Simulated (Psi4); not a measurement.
**CoF3 (SMILES [F][Co]([F])[F]) at U-wB97X-V/def2-SVP**

Aim: the energy change on altering one bond length of CoF3 at U-wB97X-V/def2-SVP, from 2 runs. 

Program for the calculation: Psi4 1.11.

7 further runs of the same task are left out: 6 that didn't finish, 1 set aside as unsound or not needed.

### Step 1. Starting point

The species is CoF3 (4 atoms), meant as a quintet with charge 0. SMILES: `[F][Co]([F])[F]`. Geometry: a GFN2-xTB relaxation, a rough one for these elements and not checked as a minimum.

Bond lengths: Co1–F2 1.729 Å, Co1–F3 1.729 Å, Co1–F4 1.729 Å. Angles: F2–Co1–F3 120.0°, F2–Co1–F4 120.1°, F3–Co1–F4 119.9°.

### Step 2. A single-point energy at U-wB97X-V/def2-SVP

File calc.py:

```python
import psi4

psi4.set_memory(1600000000)
psi4.set_num_threads(1)
psi4.set_output_file('cof3.out', False)

molecule = psi4.geometry("""
0 5
Co     0.00071810    -0.00100155    -0.00013228
F      3.26697742    -0.05075804     0.02473651
F     -1.58795576     2.85412896    -0.03248439
F     -1.67973976    -2.80236936     0.00788016
units au
symmetry c1
no_reorient
no_com
""")

options = {'reference': 'uks', 'puream': True, 'e_convergence': 1e-09, 'd_convergence': 1e-08, 'scf_type': 'pk', 'dft_radial_points': 99, 'dft_spherical_points': 590, 'maxiter': 200}
psi4.set_options(options)

energy_value = psi4.energy('wb97x-v/def2-SVP', molecule=molecule)
print(f'wb97x-v/def2-SVP energy: {energy_value:.10f} Eh')
```

Command:

```console
python calc.py
```

cof3.out:

```text
[...]
  Running in c1 symmetry.
[...]
  Nuclear repulsion =  266.083738964674126
[...]
  Multiplicity = 5
[...]
  Nalpha       = 29
  Nbeta        = 25
[...]
    Number of basis functions: 73
[...]
   @UKS iter   1: -1675.95585086944220    3.53587e+00   4.63157e-02 ADIIS/DIIS
[...]
   @UKS iter  21: -1681.64622948748479   -4.77485e-12   8.28810e-09 DIIS
[...]
   @S^2 Observed:                6.010424943E+00
[...]
    Orbital Energies [Eh]
    ---------------------
    Alpha Occupied:
       1A   -277.649755     2A    -33.188004     3A    -28.832947
       4A    -28.832924     5A    -28.815794     6A    -24.772474
       7A    -24.772456     8A    -24.772345     9A     -4.150127
      10A     -2.845940    11A     -2.845881    12A     -2.808461
      13A     -1.285325    14A     -1.277624    15A     -1.277525
      16A     -0.713877    17A     -0.713866    18A     -0.683863
      19A     -0.683790    20A     -0.665472    21A     -0.566154
      22A     -0.566150    23A     -0.561462    24A     -0.558251
      25A     -0.535138    26A     -0.523413    27A     -0.523373
      28A     -0.489690    29A     -0.489617
    Alpha Virtual:
[...]
  @UKS Final Energy: -1681.64622948748479
   => Energetics <=
    Nuclear Repulsion Energy =            266.0837389646741258
    One-Electron Energy =               -2859.9410829322823702
    Two-Electron Energy =                 980.6016368744817555
    DFT Exchange-Correlation Energy =     -68.6167422361876618
    Empirical Dispersion Energy =           0.0000000000000000
    VV10 Nonlocal Energy =                  0.2262198418293866
    Total Energy =                      -1681.6462294874850159
[...]
 Multipole Moments:
 ------------------------------------------------------------------------------------
     Multipole            Electronic (a.u.)      Nuclear  (a.u.)        Total (a.u.)
 ------------------------------------------------------------------------------------
 L = 1.  Multiply by 2.5417464519 to convert [e a0] to [Debye]
 Dipole X            :         -0.0116652            0.0129258            0.0012606
 Dipole Y            :          0.0161718           -0.0180278           -0.0018560
 Dipole Z            :          0.0021636           -0.0023810           -0.0002174
 Magnitude           :                                                    0.0022541
[...]
```

The script printed:

```text
Memory set to   1.490 GiB by Python driver.
  Threads set to 1 by Python driver.
wb97x-v/def2-SVP energy: -1681.6462294875 Eh
```

It took 41 s on 1 thread of Intel Xeon 6975P-C (Granite Rapids), shared host; peak memory 0.64 GiB.

### Step 3. The distorted shape, same level

File calc.inp:

```
memory 1.6 GB

molecule geom {
  0 5
  Co
  F 1 R2
  F 1 R3 2 A3
  F 1 R4 2 A4 3 D4

  R2 = 1.728681
  R3 = 2.2478
  A3 = 119.96792
  R4 = 1.72869
  A4 = 120.08326
  D4 = -179.98827
  symmetry c1
}

set reference uks
set puream true
set e_convergence 1e-09
set d_convergence 1e-08
set scf_type pk
set dft_radial_points 99
set dft_spherical_points 590
set maxiter 200

E, wfn = energy('wb97x-v/def2-SVP', return_wfn=True)
print_variables()
```

Command:

```console
psi4 calc.inp calc.out -n 1
```

calc.out:

```text
[...]
  Running in c1 symmetry.
[...]
  Nuclear repulsion =  245.116940519976112
[...]
  Multiplicity = 5
[...]
  Nalpha       = 29
  Nbeta        = 25
[...]
    Number of basis functions: 73
[...]
   @UKS iter   1: -1674.94247112039739    4.18522e+00   4.71497e-02 ADIIS/DIIS
[...]
   @UKS iter  26: -1681.58276720909384   -6.82121e-12   7.95804e-09 DIIS
[...]
   @S^2 Observed:                6.020935527E+00
[...]
    Orbital Energies [Eh]
    ---------------------
    Alpha Occupied:
       1A   -277.662051     2A    -33.195642     3A    -28.841854
       4A    -28.837270     5A    -28.827115     6A    -24.791277
       7A    -24.791250     8A    -24.713401     9A     -4.158492
      10A     -2.857080    11A     -2.843987    12A     -2.824710
      13A     -1.299702    14A     -1.294457    15A     -1.190361
      16A     -0.717051    17A     -0.710634    18A     -0.698647
      19A     -0.684756    20A     -0.660652    21A     -0.578726
      22A     -0.567675    23A     -0.562418    24A     -0.547457
      25A     -0.539427    26A     -0.520213    27A     -0.492634
      28A     -0.463326    29A     -0.461467
    Alpha Virtual:
[...]
  @UKS Final Energy: -1681.58276720909384
   => Energetics <=
    Nuclear Repulsion Energy =            245.1169405199761115
    One-Electron Energy =               -2818.1164282632335016
    Two-Electron Energy =                 959.7578644898600260
    DFT Exchange-Correlation Energy =     -68.5688451599037876
    Empirical Dispersion Energy =           0.0000000000000000
    VV10 Nonlocal Energy =                  0.2277012042070592
    Total Energy =                      -1681.5827672090940723
[...]
 Multipole Moments:
 ------------------------------------------------------------------------------------
     Multipole            Electronic (a.u.)      Nuclear  (a.u.)        Total (a.u.)
 ------------------------------------------------------------------------------------
 L = 1.  Multiply by 2.5417464519 to convert [e a0] to [Debye]
 Dipole X            :          0.0003380           -0.0000871            0.0002509
 Dipole Y            :         -0.6256509            0.1283544           -0.4972965
 Dipole Z            :          0.3610902           -0.0741066            0.2869836
 Magnitude           :                                                    0.5741633
[...]
```

Wall time 50 s (1 thread of Intel Xeon 6975P-C (Granite Rapids), shared host); peak memory 0.63 GiB.

### Step 4. Results

Level: U-wB97X-V/def2-SVP.

```
                                                          quantity           value
                                         first shape: total energy  -1681.64623 Eh
                                        first shape: dipole moment          0.01 D
                   first shape: HOMO energy (highest over α and β)       -13.32 eV
                    first shape: LUMO energy (lowest over α and β)        -2.99 eV
                                                 first shape: ⟨S²⟩           6.010
                                     distorted shape: total energy  -1681.58277 Eh
                                    distorted shape: dipole moment          1.46 D
               distorted shape: HOMO energy (highest over α and β)       -12.16 eV
                distorted shape: LUMO energy (lowest over α and β)        -4.08 eV
                                             distorted shape: ⟨S²⟩           6.021
energy change with the Co1–F3 bond stretched from 1.729 to 2.248 Å        1.727 eV
```

What this shows: With the Co1–F3 bond stretched from 1.729 to 2.248 Å the energy rises by 1.73 eV (40 kcal/mol). The first shape isn't relaxed at this level, so the change isn't measured from a minimum.
